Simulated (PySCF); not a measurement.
# C6H5ClFN: runs on many settings, part 2 of 2

PySCF 2.14.0. Atoms count from 0. Earlier steps stand in the parts before.

## (6) Indirect couplings: PBE0/ANO-RCC-VDZP

What the job is given:

```
{"job": {"kind": "j", "xc": "PBE0", "basis": "ANO-RCC-VDZP"}, "charge": 0, "multiplicity": 1}
C     -2.197788    -0.441900    -0.094273
C     -0.726851    -0.197653    -0.023935
C     -0.195058     1.080527    -0.178221
C      1.178982     1.216880    -0.100014
F      1.733650     2.430437    -0.242968
C      1.998247     0.123259     0.123912
C      1.348228    -1.095872     0.261636
Cl     2.265637    -2.519317     0.542643
N      0.044697    -1.254181     0.191758
H     -2.711865     0.131325     0.674797
H     -2.396098    -1.498926     0.050413
H     -2.585096    -0.130213    -1.062365
H     -0.825801     1.936564    -0.351946
H      3.068439     0.218598     0.186397
```

With the program's defaults for keys left out, this is: PBE0/ANO-RCC-VDZP indirect spin-spin coupling, non-relativistic, gas phase.

Output:

```text
coarse grid: 13392 points
cycle   1  E = -845.5426153787  dE =  1.713e+00  |g| = 5.779e-01  |ddm| = 5.527e+00
cycle   2  E = -845.4856823421  dE =  5.693e-02  |g| = 8.041e-01  |ddm| = 1.137e+00
cycle   3  E = -845.6126092903  dE = -1.269e-01  |g| = 1.121e-01  |ddm| = 6.905e-01
cycle   4  E = -845.6151885946  dE = -2.579e-03  |g| = 4.581e-02  |ddm| = 1.538e-01
cycle   5  E = -845.6156816639  dE = -4.931e-04  |g| = 1.454e-02  |ddm| = 6.317e-02
cycle   6  E = -845.6157332102  dE = -5.155e-05  |g| = 4.127e-03  |ddm| = 1.804e-02
cycle   7  E = -845.6157368970  dE = -3.687e-06  |g| = 1.209e-03  |ddm| = 4.761e-03
final grid: 128456 points
cycle   8  E = -845.6139156139  dE = -3.982e-05  |g| = 7.186e-03  |ddm| = 4.242e-02
cycle   9  E = -845.6139040937  dE =  1.152e-05  |g| = 1.025e-02  |ddm| = 1.697e-02
cycle  10  E = -845.6139281664  dE = -2.407e-05  |g| = 1.652e-03  |ddm| = 1.083e-02
cycle  11  E = -845.6139288074  dE = -6.411e-07  |g| = 4.040e-04  |ddm| = 2.007e-03
cycle  12  E = -845.6139288443  dE = -3.686e-08  |g| = 1.576e-04  |ddm| = 5.695e-04
cycle  13  E = -845.6139288492  dE = -4.952e-09  |g| = 3.465e-05  |ddm| = 1.504e-04
cycle  14  E = -845.6139288495  dE = -2.847e-10  |g| = 9.098e-06  |ddm| = 4.258e-05
converged SCF energy = -845.6139288495

Indirect spin-spin couplings (Hz)
  i      j    bonds     total        FC       PSO       DSO        SD
  0 C    4 F    4      3.709     2.976     0.701    -0.223     0.254
  0 C    9 H    1     97.283    95.449     1.141     0.693         -
  0 C   10 H    1    102.551   100.940     0.913     0.698         -
  0 C   11 H    1     97.275    95.440     1.141     0.693         -
  0 C   12 H    3      3.806     3.798    -0.048     0.056         -
  0 C   13 H    5      0.475     0.564     0.245    -0.333         -
  1 C    4 F    3      1.771     1.137     2.118    -0.277    -1.207
  1 C    9 H    2     -7.837    -7.790    -0.074     0.027         -
  1 C   10 H    2     -8.499    -8.279    -0.227     0.007         -
  1 C   11 H    2     -7.840    -7.793    -0.075     0.027         -
  1 C   12 H    2      4.006     5.308    -1.144    -0.159         -
  1 C   13 H    4     -0.608    -0.551     0.338    -0.395         -
  2 C    4 F    2     12.307    24.068   -15.505    -0.087     3.831
  2 C    9 H    3      3.559     3.656    -0.150     0.052         -
  2 C   10 H    3      9.741     9.865     0.281    -0.406         -
  2 C   11 H    3      3.565     3.662    -0.150     0.052         -
  2 C   12 H    1    152.679   151.332     0.267     1.080         -
  2 C   13 H    3      5.536     5.669     0.338    -0.472         -
  3 C    4 F    1   -185.462  -169.497   -20.598     0.991     3.642
  3 C    9 H    4     -2.031    -2.018     0.140    -0.154         -
  3 C   10 H    4      2.159     2.224     0.198    -0.264         -
  3 C   11 H    4     -2.027    -2.014     0.140    -0.153         -
  3 C   12 H    2     -1.881    -0.791    -0.949    -0.141         -
  3 C   13 H    2     -2.099    -1.074    -0.885    -0.140         -
  4 F    5 C    2     16.241    27.252   -14.669    -0.066     3.723
  4 F    6 C    3      4.039     4.828     1.503    -0.239    -2.054
  4 F    8 N    4     -6.078    -2.406    -0.325     0.124    -3.472
  4 F    9 H    5     -2.137    -2.097     0.670    -0.646    -0.065
  4 F   10 H    5      0.990     1.004     0.994    -1.053     0.045
  4 F   11 H    5     -2.134    -2.094     0.670    -0.645    -0.065
  4 F   12 H    3     13.132    16.417    -2.368    -0.028    -0.889
  4 F   13 H    3     12.770    15.799    -2.173    -0.003    -0.852
  5 C    9 H    5      2.026     2.104     0.153    -0.231         -
  5 C   11 H    5      2.024     2.102     0.153    -0.230         -
  5 C   12 H    3      5.904     6.033     0.343    -0.471         -
  5 C   13 H    1    159.489   158.151     0.213     1.125         -
  6 C    9 H    4     -1.594    -1.552     0.216    -0.257         -
  6 C   10 H    4      0.188     0.121     0.260    -0.193         -
  6 C   11 H    4     -1.584    -1.543     0.216    -0.257         -
  6 C   12 H    4     -1.879    -1.885     0.368    -0.362         -
  6 C   13 H    2      0.330     1.264    -0.856    -0.078         -
  8 N    9 H    3     -3.330    -3.487     0.053     0.104         -
  8 N   10 H    3     -4.613    -4.777     0.296    -0.132         -
  8 N   11 H    3     -3.335    -3.492     0.053     0.104         -
  8 N   12 H    3     -2.229    -2.366    -0.061     0.198         -
  8 N   13 H    3     -1.608    -1.736    -0.071     0.200         -
  9 H   10 H    2    -19.973   -19.590     2.244    -2.626         -
  9 H   11 H    2    -24.670   -24.360     2.228    -2.539         -
  9 H   12 H    4     -1.327    -1.583    -0.422     0.678         -
  9 H   13 H    6     -1.801    -1.509     0.849    -1.142         -
 10 H   11 H    2    -19.963   -19.581     2.244    -2.626         -
 10 H   12 H    4      0.198     0.569     1.229    -1.600         -
 10 H   13 H    6     -0.380    -0.052     0.873    -1.200         -
 11 H   12 H    4     -1.325    -1.581    -0.421     0.677         -
 11 H   13 H    6     -1.799    -1.507     0.848    -1.141         -
 12 H   13 H    4      1.229     1.732     1.422    -1.925         -
```

Run time: 50 s. Hardware: 1 thread of Arm Neoverse N1, shared host; peak memory 0.82 GiB.

This basis has no tight s functions, so the Fermi-contact terms are rough.

Beyond four bonds or across contacts, the largest of 1 Hz or more: F4–H9 -2.1 Hz, F4–H11 -2.1 Hz, C5–H9 2.0 Hz, C5–H11 2.0 Hz.

A choice of the couplings up to four bonds, sorted by the number of bonds, with means over like pairs; isotopes 13C, 19F, 1H, 15N:

| pair | bonds | J (Hz) | Fermi contact (Hz) | dihedral (°) |
| --- | --- | --- | --- | --- |
| C3–F4 | 1 | -185.5 | -169.5 | – |
| C5–H13 | 1 | 159.5 | 158.2 | – |
| C2–H12 | 1 | 152.7 | 151.3 | – |
| C0–H9 | 1 | 99.0 | 97.3 | – |
| H9–H10 | 2 | -21.5 | -21.2 | – |
| F4–C5 | 2 | 16.2 | 27.3 | – |
| C2–F4 | 2 | 12.3 | 24.1 | – |
| C1–H9 | 2 | -8.1 | -8.0 | – |
| C1–H12 | 2 | 4.0 | 5.3 | – |
| C3–H13 | 2 | -2.1 | -1.1 | – |
| C3–H12 | 2 | -1.9 | -0.8 | – |
| F4–H12 | 3 | 13.1 | 16.4 | 0 |
| F4–H13 | 3 | 12.8 | 15.8 | 0 |
| C5–H12 | 3 | 5.9 | 6.0 | 180 |
| C2–H9 | 3 | 5.6 | 5.7 | – |
| C2–H13 | 3 | 5.5 | 5.7 | 180 |
| F4–C6 | 3 | 4.0 | 4.8 | 180 |
| C0–H12 | 3 | 3.8 | 3.8 | 0 |
| N8–H9 | 3 | -3.8 | -3.9 | – |
| N8–H12 | 3 | -2.2 | -2.4 | -180 |
| F4–N8 | 4 | -6.1 | -2.4 | – |
| C0–F4 | 4 | 3.7 | 3.0 | – |
| C6–H12 | 4 | -1.9 | -1.9 | – |
| H12–H13 | 4 | 1.2 | 1.7 | – |

Means hide unlike values in this fixed geometry: C2–H9 from 3.6 to 9.7 Hz. They hold only if the pairs exchange fast.

The spin-dipole term was solved for some atoms only; pairs without it lack that part.

The response was solved for the nuclei of F, H alone, so couplings that need other nuclei can be missing.

Quadrupole couplings from the field gradients of the same density:

| atom | isotope | eQq/h (MHz) | η |
| --- | --- | --- | --- |
| Cl7 | 35Cl | -68.1 | 0.14 |
| N8 | 14N | -4.771 | 0.08 |

Shifts (PBE0/pcSseg-1, unscaled) and these couplings together give the proton spectrum at 600 MHz below. Couplings to quadrupolar nuclei are left out.

1H NMR δ 7.04 (d of quint, J = 12.8, 1.3 Hz, 1H), 6.93 (dd, J = 13.1, 1.2 Hz, 1H), 2.71 (dd, J = 1.3, 1.1 Hz, 3H).

## (7) Comparing the runs: NMR shifts

Shifts (ppm) of some atoms, chosen among heavy atoms and hydrogens apart, means over like atoms, with basis size and wall time:

| run | C3 | C6 | C2 | H13 | H9 | F4 | N8 | functions | time |
| --- | --- | --- | --- | --- | --- | --- | --- | --- | --- |
| PBE0/pcSseg-1 | 180.4 | 163.3 | 113.7 | 7.04 | 2.71 | -104.1 | 338.2 | 185 | 41 s |
| wB97X/IGLO-II | 181.0 | 163.5 | 114.0 | 7.07 | 2.61 | -94.7 | 330.8 | 241 | 1.8 min |
| PBE0/pcSseg-0 | 189.8 | 173.1 | 122.1 | 6.93 | 3.04 | -97.8 | 356.5 | 95 | 13 s |

## (8) What came out

What follows sums up all 2 parts.

| quantity | value |
| --- | --- |
| 13C shifts against TMS (PBE0/pcSseg-1) | 180.4, 166.8, 163.3, 114.9, 113.7, 27.0 ppm |
| 1H shifts against TMS (PBE0/pcSseg-1, means over atoms taken as alike) | 7.04, 6.93, 2.71 ppm |
| 19F shifts against CFCl3 (PBE0/pcSseg-1) | -104.1 ppm |
| 35Cl shifts against HCl (PBE0/pcSseg-1) | 311 ppm |
| 15N shifts against NH3 (PBE0/pcSseg-1) | 338.2 ppm |
| lowest singlet (PBE0/def2-SVPD) | 5.34 eV (232 nm), f = 0.000 |
| brightest single state of those computed | state 6, 6.80 eV, f = 0.383 |
| lowest triplet | 4.05 eV |
| largest coupling of the table (PBE0/ANO-RCC-VDZP) | 1J(C,F) C3–F4, -185.5 Hz |
| range of the shift of N8 | 330.8 to 356.5 ppm |

Single values in the summary come from the first sound run of each kind (PBE0/pcSseg-1; PBE0/def2-SVPD; PBE0/ANO-RCC-VDZP), which need not be the best level. NICS(1)zz of -24 ppm above the planar ring from C1 marks a diatropic (aromatic) ring current. The lowest singlet, at 5.34 eV, is HOMO−1→LUMO 0.99 and is dark; of the 6 states computed, the strongest absorption comes from state 6 at 6.80 eV (the last computed, so partners may be missing). The lowest triplet lies 1.28 eV below the lowest singlet (triplets in Tamm-Dancoff, singlets in full TDDFT). In the run at PBE0/ANO-RCC-VDZP, the largest coupling of the table is C3–F4, -185.5 Hz, of which the Fermi-contact term gives -169.5 Hz. Among the atoms with a shift in every run: Across the 3 runs the shift of N8 moves most, between 330.8 (wB97X/IGLO-II) and 356.5 ppm (PBE0/pcSseg-0). Couplings from bases without tight functions are rough.
